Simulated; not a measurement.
# Cs started on a Ca site and Ca started on a Cs site in perovskite CsCaF3, 40 atoms, charge 0, part 3 of 3

PAW.

## Step 4: r²SCAN single point

in.yaml

```yaml
crystal:
  lattice:
    - [8.988828, 0.000000, 0.000000]
    - [0.000000, 8.988828, 0.000000]
    - [0.000000, 0.000000, 8.988828]
  atoms:
    - { symbol: Ca, position: [0.057663, 0.059078, 0.967114] }
    - { symbol: Ca, position: [0.254327, 0.261977, 0.744577] }
    - { symbol: Ca, position: [0.247139, 0.749342, 0.242465] }
    - { symbol: Ca, position: [0.254812, 0.753377, 0.749897] }
    - { symbol: Ca, position: [0.764284, 0.246715, 0.247537] }
    - { symbol: Ca, position: [0.751194, 0.253290, 0.752725] }
    - { symbol: Ca, position: [0.752060, 0.750159, 0.250840] }
    - { symbol: Ca, position: [0.753051, 0.750653, 0.761022] }
    - { symbol: Cs, position: [0.983735, 0.982346, 0.506288] }
    - { symbol: Cs, position: [0.005076, 0.505046, 0.008596] }
    - { symbol: Cs, position: [0.996893, 0.519905, 0.504463] }
    - { symbol: Cs, position: [0.508233, 0.998999, 0.001982] }
    - { symbol: Cs, position: [0.525012, 0.995450, 0.504563] }
    - { symbol: Cs, position: [0.497722, 0.491502, 0.018409] }
    - { symbol: Cs, position: [0.509439, 0.509982, 0.494629] }
    - { symbol: Cs, position: [0.252551, 0.215939, 0.283434] }
    - { symbol: F, position: [0.246412, 0.237265, 0.980468] }
    - { symbol: F, position: [0.135886, 0.246629, 0.544584] }
    - { symbol: F, position: [0.263272, 0.705997, 0.991516] }
    - { symbol: F, position: [0.255913, 0.789643, 0.497033] }
    - { symbol: F, position: [0.711698, 0.252901, 0.997302] }
    - { symbol: F, position: [0.780870, 0.248125, 0.503195] }
    - { symbol: F, position: [0.743625, 0.743440, 0.005442] }
    - { symbol: F, position: [0.745174, 0.750173, 0.506990] }
    - { symbol: F, position: [0.979019, 0.197240, 0.148198] }
    - { symbol: F, position: [0.994829, 0.238245, 0.809556] }
    - { symbol: F, position: [0.997810, 0.746523, 0.262151] }
    - { symbol: F, position: [0.003769, 0.759127, 0.763015] }
    - { symbol: F, position: [0.534177, 0.269110, 0.282458] }
    - { symbol: F, position: [0.499999, 0.243762, 0.718942] }
    - { symbol: F, position: [0.499475, 0.759295, 0.253376] }
    - { symbol: F, position: [0.503685, 0.769161, 0.749658] }
    - { symbol: F, position: [0.201603, 0.960291, 0.131734] }
    - { symbol: F, position: [0.223802, 0.004282, 0.780055] }
    - { symbol: F, position: [0.245700, 0.514641, 0.271682] }
    - { symbol: F, position: [0.259098, 0.506806, 0.726616] }
    - { symbol: F, position: [0.741080, 0.996834, 0.261726] }
    - { symbol: F, position: [0.766485, 0.001778, 0.764990] }
    - { symbol: F, position: [0.769338, 0.499756, 0.253242] }
    - { symbol: F, position: [0.752791, 0.502046, 0.752383] }
  symmetry: { detect: false }
kpoints:
  mp_grid: { grid: [1, 1, 1], shift: [0.25, 0.25, 0.25] }
hamiltonian:
  xc: r2scan
scf:
  occupations: { method: fermi_dirac, width: 0.01 }
output:
  forces: true
  eigenvalues: true
  populations: true
  eigenstates: { kpoints: [[0.25, 0.25, 0.25]], e_range: [-6.0, 6.0], localisation: true }
  write_density: true
  write_potential: true
  elf: true
  volumetric_format: npy
```

Command:

```sh
> dft run in.yaml --threads 8 --pin off --max-ram 13300MiB --runs-dir r --events-out ev --progress --plain
```

The program printed:

```text
Pseudopotentials: kind: paw
Functional definition: r2SCAN
  parameter k0 = 0.174
  parameter k1 = 0.065
  parameter a1 = 4.9479
  exchange = r2scan_x(k0 = k0, k1 = k1, a1 = a1)
  correlation = r2scan_c
Crystal: 40 atoms, lattice volume = 726.289 Å³
Basis set: ecut = 500 eV, 18349 PW (Γ), exchange–correlation on 288×288×288 points (64 copies of the dense FFT grid, shifted against one another)
Bands: 200, of which v1, the nominal top of the filled ones, is band 160 counted from 1 (159 counted from 0)
Symmetry: 1 space group operations
k-points: 1
Non-local potential: Ca, projectors of the file, l = 0: 3, l = 1: 2, l = 2: 2
Non-local potential: Cs, projectors of the file, l = 0: 3, l = 1: 2, l = 2: 2, l = 3: 2
Non-local potential: F, projectors of the file, l = 0: 2, l = 1: 2, l = 2: 1
PAW form: soft (Blöchl's): semilocal exchange-correlation on the pseudo side does not see the compensation charge
PAW frozen core: Ca, regenerated for the run's functional (the file was generated under x = pbe(κ = 0.804, μ = 0.2195149727645171), c = pbe(β = 0.06672455060314922))
PAW frozen core: Cs, regenerated for the run's functional (the file was generated under x = pbe(κ = 0.804, μ = 0.2195149727645171), c = pbe(β = 0.06672455060314922))
PAW frozen core: F, regenerated for the run's functional (the file was generated under x = pbe(κ = 0.804, μ = 0.2195149727645171), c = pbe(β = 0.06672455060314922))
PAW one-centre angular grid: Ca, 302 points (default); XC on 160 Gauss nodes
PAW one-centre angular grid: Cs, 302 points (default); XC on 160 Gauss nodes
PAW one-centre angular grid: F, 302 points (default); XC on 160 Gauss nodes
Initial density: superposition of atomic densities (neutral atoms: chi_scale 0, normalization atom), corrected by the library's trained network
Initial wavefunctions: pseudopotential atomic-orbital guess
Functional: x = r2scan, c = r2scan; τ floored in thin density (d = 2e-4 eV/Å³)
SCF iter   1: F=—  HF=-79570.333926 eV  |F-HF|=—  |Δ(HF+E_count)|=         —  Δρ=8.52e-3  dr2=5.52e-1  dr2_τ=8.15e-1  ethr=1.77e-3  ⟨swp⟩=9.0  Hψ=973  notcnv=0  defer=11
preconditioner: auto → Resta (q_TF=auto, 2.380 Å⁻¹)  ε∞=2.8  [insulator: Δε(μ)=7.749 eV  Ē_g=17.884 eV  σ=0.010 eV  W_gap=1.00  n_scr=170 (ndim 8)  ℏωp=24.0 eV  f_vac=0.055  D(μ)=0.00/eV (n_scr^D=0)  ε∞_Penn≈2.8]
SCF iter   2: F=—  HF=-79571.269378 eV  |F-HF|=—  |Δ(HF+E_count)|=   9.35e-1  Δρ=3.72e-3  dr2=5.39e-2  dr2_τ=1.09e-2  ethr=1.73e-4  ⟨swp⟩=3.0  Hψ=390  notcnv=0  defer=36
SCF iter   3: F=—  HF=-79571.256336 eV  |F-HF|=—  |Δ(HF+E_count)|=   1.30e-2  Δρ=1.38e-3  dr2=1.10e-2  dr2_τ=1.26e-3  ethr=1.69e-5  ⟨swp⟩=2.0  Hψ=264  notcnv=0  defer=36
SCF iter   4: F=—  HF=-79571.252829 eV  |F-HF|=—  |Δ(HF+E_count)|=   3.51e-3  Δρ=3.19e-4  dr2=4.07e-4  dr2_τ=6.89e-5  ethr=3.45e-6  ⟨swp⟩=3.0  Hψ=297  notcnv=0  defer=36
SCF iter   5: F=—  HF=-79571.252934 eV  |F-HF|=—  |Δ(HF+E_count)|=   1.05e-4  Δρ=1.04e-4  dr2=5.44e-5  dr2_τ=5.34e-6  ethr=1.27e-7  ⟨swp⟩=2.0  Hψ=314  notcnv=0  defer=36
SCF iter   6: F=—  HF=-79571.253681 eV  |F-HF|=—  |Δ(HF+E_count)|=   7.47e-4  Δρ=3.76e-5  dr2=7.04e-6  dr2_τ=7.34e-7  ethr=1.70e-8  ⟨swp⟩=2.0  Hψ=351  notcnv=0  defer=36
SCF iter   7: F=—  HF=-79571.253682 eV  |F-HF|=—  |Δ(HF+E_count)|=   1.06e-6  Δρ=1.03e-5  dr2=8.07e-7  dr2_τ=6.93e-8  ethr=2.20e-9  ⟨swp⟩=2.0  Hψ=315  notcnv=0  defer=36
SCF iter   8: F=-79571.253682 eV  HF=-79571.253682 eV  |F-HF|=4.45e-9  |Δ(HF+E_count)|=   6.83e-8  Δρ=1.73e-6  dr2=2.31e-8  dr2_τ=1.52e-9  ethr=3.13e-11  ⟨swp⟩=16.0  Hψ=1850  notcnv=0
SCF 1 converged in 8 iterations: F = -79571.253682 eV  dr2 = 2.31e-8
NSCF: frozen V_eff on 1 k-points
SCF converged after 8 iterations
Free energy (F): -79571.253682 eV
Harris-Foulkes:  -79571.253682 eV  (|F-HF|=4.45e-9)
Internal energy: -79571.253682 eV  (E = F + TS)
E sigma→0 (E₀):  -79571.253682 eV
Fermi energy:    6.726420 eV
--- Per-component energies (eV) ---
  E_band       = -2210.721163
  E_kinetic    = 8410.469642
  E_local      = -23538.459595  (includes V_loc(G=0)·N_el)
  E_nonlocal   = 2485.858398
  E_hartree    = 8941.970744
  E_xc         = -4332.845448
  E_vxc        = -5495.225366  (∫ρ·V_xc dr)
  E_paw        = -52529.107970  (= ΣΔE_a)
  E_vpaw       = -2312.691085  (= ΣTr[D̂ρ^β])
  E_aug_tail   = 0.024546  (compensation charges beyond the density's cutoff)
  E_vtau       = 355.354400  (kinetic-family band-sum trace: ∫τ·v_τ [+ j·A + Jᵃ·Aᵃ] dr)
  E_ewald      = -19007.044314
  E_core_change = -2.119685  (= ΣΔE_core)
  E_smearing   = -0.000000  (= −TS)
  E_closure    = 0.000000  (closes the sum)
  Σ components = -79571.253682   (vs F -79571.253682, Δ=0.00e0)
--- Forces (eV/Å), atoms counted from 1 ---
  atom   1  Ca    -0.13284995    -0.13627669    -0.05831889
  atom   2  Ca     0.00826279    -0.01156907    -0.00050456
  atom   3  Ca     0.01643652     0.04739997     0.00758507
  atom   4  Ca     0.00735632     0.02820902    -0.01970059
  atom   5  Ca     0.07404238     0.00756921    -0.00032086
  atom   6  Ca     0.00222271     0.00311438    -0.01803761
  atom   7  Ca    -0.01645870    -0.01453259     0.02035654
  atom   8  Ca    -0.00555445     0.00069875    -0.02115560
  atom   9  Cs     0.01437730     0.00010411    -0.03653911
  atom  10  Cs    -0.00005399    -0.00854081    -0.00590505
  atom  11  Cs    -0.00437535     0.00443265     0.01390216
  atom  12  Cs    -0.02822287     0.00538129     0.00464404
  atom  13  Cs    -0.06447661     0.02607447     0.01008778
  atom  14  Cs    -0.01375147    -0.01004970    -0.03129147
  atom  15  Cs    -0.02510160     0.00987714     0.02382438
  atom  16  Cs     0.01910624    -0.04587604     0.06166149
  atom  17  F      0.00681580     0.01981119     0.01005697
  atom  18  F     -0.02984883     0.01556037     0.04552270
  atom  19  F     -0.00232817     0.04956689     0.01858602
  atom  20  F      0.00967034    -0.03213726    -0.01296154
  atom  21  F      0.06618562    -0.00379937     0.01948983
  atom  22  F     -0.01134569     0.01664514    -0.01512938
  atom  23  F      0.01595757     0.01280642     0.00585333
  atom  24  F     -0.00043021    -0.01404961    -0.00500253
  atom  25  F     -0.04170488     0.00074735     0.02899623
  atom  26  F      0.01489281     0.02209136    -0.06037124
  atom  27  F      0.01152700     0.02313928    -0.03313053
  atom  28  F      0.00454134     0.02680266     0.04334619
  atom  29  F      0.04298377    -0.00215601    -0.02052409
  atom  30  F      0.01643221     0.01988753     0.03679911
  atom  31  F     -0.00234178    -0.00054940    -0.00170084
  atom  32  F      0.00540298    -0.03980298     0.00818286
  atom  33  F     -0.00632491    -0.04710776     0.00165434
  atom  34  F      0.02869871     0.00022230    -0.04182692
  atom  35  F      0.00100359     0.01065402    -0.00503128
  atom  36  F     -0.00340823     0.00286368     0.02148550
  atom  37  F      0.02656368     0.01669677    -0.03962759
  atom  38  F      0.02315515     0.00290997     0.03257968
  atom  39  F     -0.01709996    -0.00676453     0.00193577
  atom  40  F     -0.01051575     0.00007202     0.01007902
  max |Σ_I F_I| component: 5.59e-4 eV/Å
--- Band table (eV) ---
  k-point 0: bands = ["-35.3074", "-34.6391", "-34.6195", "-34.5892", "-34.4896", "-34.4839", "-34.2657", "-34.1846", "-18.7931", "-18.6854", "-18.5355", "-18.4159", "-18.4100", "-18.3961", "-18.3875", "-18.3596", "-18.3105", "-18.2675", "-18.2346", "-18.1901", "-18.1775", "-18.1257", "-18.1127", "-18.1029", "-18.0448", "-17.9685", "-17.9277", "-17.8653", "-17.8295", "-17.7970", "-17.6998", "-17.5609", "-15.5160", "-15.4377", "-15.3164", "-15.3082", "-15.2169", "-15.2122", "-15.2084", "-15.1728", "-15.1353", "-15.1264", "-14.8012", "-14.7726", "-14.7594", "-14.7389", "-14.6980", "-14.6385", "-14.5801", "-14.5738", "-14.5317", "-14.5014", "-14.3820", "-14.3619", "-14.3348", "-14.3180", "-14.2738", "-14.1924", "-14.1345", "-14.1087", "-14.1011", "-14.0595", "-13.9798", "-13.8577", "-2.6029", "-2.4138", "-2.3321", "-2.2772", "-2.2135", "-2.1848", "-2.1600", "-2.1143", "-2.0873", "-2.0456", "-2.0112", "-1.9758", "-1.9523", "-1.9135", "-1.8808", "-1.8737", "-1.8266", "-1.7798", "-1.7516", "-1.7426", "-1.6973", "-1.4665", "-1.3371", "-1.2748", "0.4794", "0.6931", "0.7219", "0.7575", "0.8868", "0.9037", "0.9587", "1.0002", "1.0326", "1.0436", "1.1105", "1.1331", "1.1995", "1.2184", "1.2459", "1.2711", "1.2859", "1.3200", "1.3564", "1.3850", "1.4155", "1.4242", "1.4389", "1.4545", "1.4679", "1.5004", "1.5205", "1.5576", "1.5631", "1.6015", "1.6163", "1.6266", "1.6565", "1.6784", "1.6917", "1.7344", "1.7389", "1.7567", "1.7802", "1.8130", "1.8278", "1.8425", "1.8642", "1.8711", "1.8948", "1.9091", "1.9386", "1.9555", "1.9720", "2.0001", "2.0041", "2.0531", "2.0684", "2.0899", "2.1133", "2.1358", "2.1580", "2.1796", "2.2161", "2.2401", "2.2549", "2.2942", "2.3283", "2.3933", "2.4097", "2.4592", "2.5025", "2.5321", "2.5503", "2.7015", "2.8993", "2.9822", "10.4706", "10.8769", "10.9952", "11.2134", "11.4519", "11.5539", "11.5902", "11.6632", "11.7821", "11.8212", "11.8737", "11.9088", "11.9372", "12.0083", "12.0390", "12.0725", "12.1214", "12.1418", "12.2081", "12.2199", "12.2785", "12.3389", "12.3618", "12.3893", "12.4615", "12.5057", "12.5195", "12.5910", "12.6557", "12.6830", "12.7379", "12.8493", "12.9281", "12.9515", "13.0013", "13.0484", "13.0675", "13.1126", "13.1514", "13.2076"]
--- Löwdin populations: 40 sites ---
  site symbol       q [e]
     0     Ca      8.2196
     1     Ca      8.2317
     2     Ca      8.2381
     3     Ca      8.2399
     4     Ca      8.2362
     5     Ca      8.2398
     6     Ca      8.2435
     7     Ca      8.2431
     8     Cs      8.0924
     9     Cs      8.0956
    10     Cs      8.0949
    11     Cs      8.0957
    12     Cs      8.0927
    13     Cs      8.0962
    14     Cs      8.0961
    15     Cs      8.0888
    16      F      7.7836
    17      F      7.7966
    18      F      7.7911
    19      F      7.7912
    20      F      7.7915
    21      F      7.7905
    22      F      7.7908
    23      F      7.7930
    24      F      7.7885
    25      F      7.7821
    26      F      7.7918
    27      F      7.7896
    28      F      7.7971
    29      F      7.7902
    30      F      7.7915
    31      F      7.7911
    32      F      7.7899
    33      F      7.7844
    34      F      7.7933
    35      F      7.7889
    36      F      7.7916
    37      F      7.7890
    38      F      7.7914
    39      F      7.7906
  spilling = 0.007457 (of n_electrons = 320.000000)
```

Run time: 20 s. Hardware: 8 threads of Intel Xeon Platinum 8259CL at 2.50GHz, shared host; peak memory 2.5 GiB.

Top filled level 2.982 eV, lowest empty level 10.471 eV: 7.49 eV apart at the single k point (¼, ¼, ¼).

Frontier states and how far they spread:

| level (eV) | spin | filling | atoms sharing it | main element | its share | largest atom |
| --- | --- | --- | --- | --- | --- | --- |
| -0.48 | both | 2.00 | 7.4 | F | 0.92 | F35 (0.28) |
| -0.45 | both | 2.00 | 4.1 | F | 0.95 | F35 (0.46) |
| -0.43 | both | 2.00 | 5.7 | F | 0.93 | F35 (0.35) |
| -0.28 | both | 2.00 | 10.0 | F | 0.90 | F19 (0.15) |
| -0.08 | both | 2.00 | 6.2 | F | 0.81 | F29 (0.29) |
| 0.00 | both | 2.00 | 4.9 | F | 0.82 | F18 (0.37) |
| 7.49 | both | 0.00 | 17.9 | F | 0.59 | Ca1 (0.17) |
| 7.89 | both | 0.00 | 18.1 | F | 0.46 | Ca1 (0.13) |

The largest force by r²SCAN is 0.20 eV/Å, on Ca1: the geometry is not this level's minimum.

Density in a lattice plane of the grid's cell (edges 8.99 and 8.99 Å, at 0.247 of the third edge), which holds Ca and Cs and F.

Values in e/Å³, 12 rows by 12 columns:
```
 0.09  0.07  0.57  2.33  0.23  0.02  0.02  0.07  0.85  0.79  0.07  0.04
 3.39  0.49  0.17  1.10  0.33  0.09  0.31  0.12  0.24  1.41  0.30  0.36
 7.27  0.79  0.85  6.35  2.23  0.63  9.60  1.10  1.23  6.49  1.64  0.57
 0.21  0.08  0.20  1.72  0.50  0.31  2.86  0.49  0.24  1.43  0.31  0.07
 0.01  0.02  0.09  0.24  0.08  0.03  0.07  0.04  0.06  0.57  0.51  0.05
 0.01  0.02  0.08  0.19  0.06  0.01  0.01  0.02  0.15  6.69  5.88  0.13
 0.01  0.07  0.30  0.35  0.09  0.03  0.06  0.04  0.07  0.72  0.65  0.05
 0.02  0.32  1.08  0.98  0.47  0.22  2.59  0.64  0.22  1.05  0.21  0.02
 0.12  0.36  0.96  0.77  0.54  0.43  9.79  1.70  1.47  6.50  1.41  0.12
 1.84  0.16  0.48  0.56  0.13  0.07  0.33  0.16  0.36  1.94  0.40  1.69
 1.26  0.09  0.16  0.37  0.08  0.02  0.02  0.05  0.43  0.41  0.11  1.13
 0.07  0.06  1.59 10.35  0.47  0.02  0.02  0.15  6.15  5.25  0.13  0.06
```
Columns run along the first of these edges and rows up along the second, over one cell in 12 and 12 even steps from the bottom left corner. Atoms in the plane (fractional): Ca at (0.26, 0.74), Ca at (0.75, 0.24), Ca at (0.75, 0.75), Cs at (0.22, 0.28), F at (0.24, 0.98), F at (0.71, 0.99), F at (0.79, 0.50), F at (0.51, 0.27), F at (0.51, 0.73).

ELF in the same plane.

Values, 12 rows by 12 columns:
```
0.17 0.03 0.65 0.80 0.47 0.01 0.01 0.11 0.74 0.65 0.09 0.04
0.80 0.61 0.07 0.56 0.32 0.14 0.59 0.18 0.17 0.71 0.31 0.55
0.71 0.70 0.60 0.78 0.81 0.51 0.63 0.73 0.67 0.77 0.78 0.54
0.52 0.18 0.21 0.76 0.46 0.45 0.80 0.65 0.22 0.75 0.30 0.09
0.01 0.01 0.21 0.31 0.11 0.03 0.17 0.04 0.08 0.56 0.65 0.08
0.01 0.01 0.11 0.33 0.16 0.01 0.01 0.01 0.43 0.72 0.76 0.39
0.01 0.31 0.64 0.58 0.20 0.02 0.17 0.06 0.09 0.66 0.72 0.20
0.02 0.81 0.71 0.59 0.78 0.27 0.81 0.70 0.17 0.65 0.20 0.01
0.16 0.63 0.56 0.36 0.76 0.45 0.63 0.78 0.67 0.76 0.77 0.16
0.80 0.07 0.77 0.80 0.35 0.12 0.60 0.28 0.33 0.80 0.20 0.79
0.78 0.08 0.16 0.38 0.13 0.01 0.01 0.05 0.57 0.41 0.05 0.77
0.10 0.03 0.79 0.63 0.68 0.02 0.01 0.36 0.75 0.76 0.22 0.09
```
Columns run along the first of these edges and rows up along the second, over one cell in 12 and 12 even steps from the bottom left corner. Atoms in the plane (fractional): Ca at (0.26, 0.74), Ca at (0.75, 0.24), Ca at (0.75, 0.75), Cs at (0.22, 0.28), F at (0.24, 0.98), F at (0.71, 0.99), F at (0.79, 0.50), F at (0.51, 0.27), F at (0.51, 0.73).

Both are smooth fields of the valence electrons: close to the nuclei they are not physical.

The highest ELF values outside the cores: 0.83 in the shell around F, 0.5 Å from F.

## Step 5: What came out

What follows sums up all 3 parts.

```
             level                     time  top filled to lowest empty (eV)
PBEsol, relaxation     68 s (8 CPU threads)                             6.71
             HSE06  1.7 min (8 CPU threads)                             8.69
            r²SCAN     20 s (8 CPU threads)                             7.49
```

| quantity | value |
| --- | --- |
| relaxation | 17 recorded steps, 7.58 eV gained |
| largest shift | 1.21 Å (F33) |

**What this shows.** The relaxation lowers the energy by 7.58 eV; the largest shift is 1.21 Å (F33). At the same k points, PBEsol gives a spacing 1.97 eV smaller and r²SCAN gives a spacing 1.20 eV smaller than the 8.69 eV of HSE06. In a defect cell this spacing can involve defect levels, so it need not be the gap. The HSE06 single point took about 5 times as long as the r²SCAN one on the same kind of device.
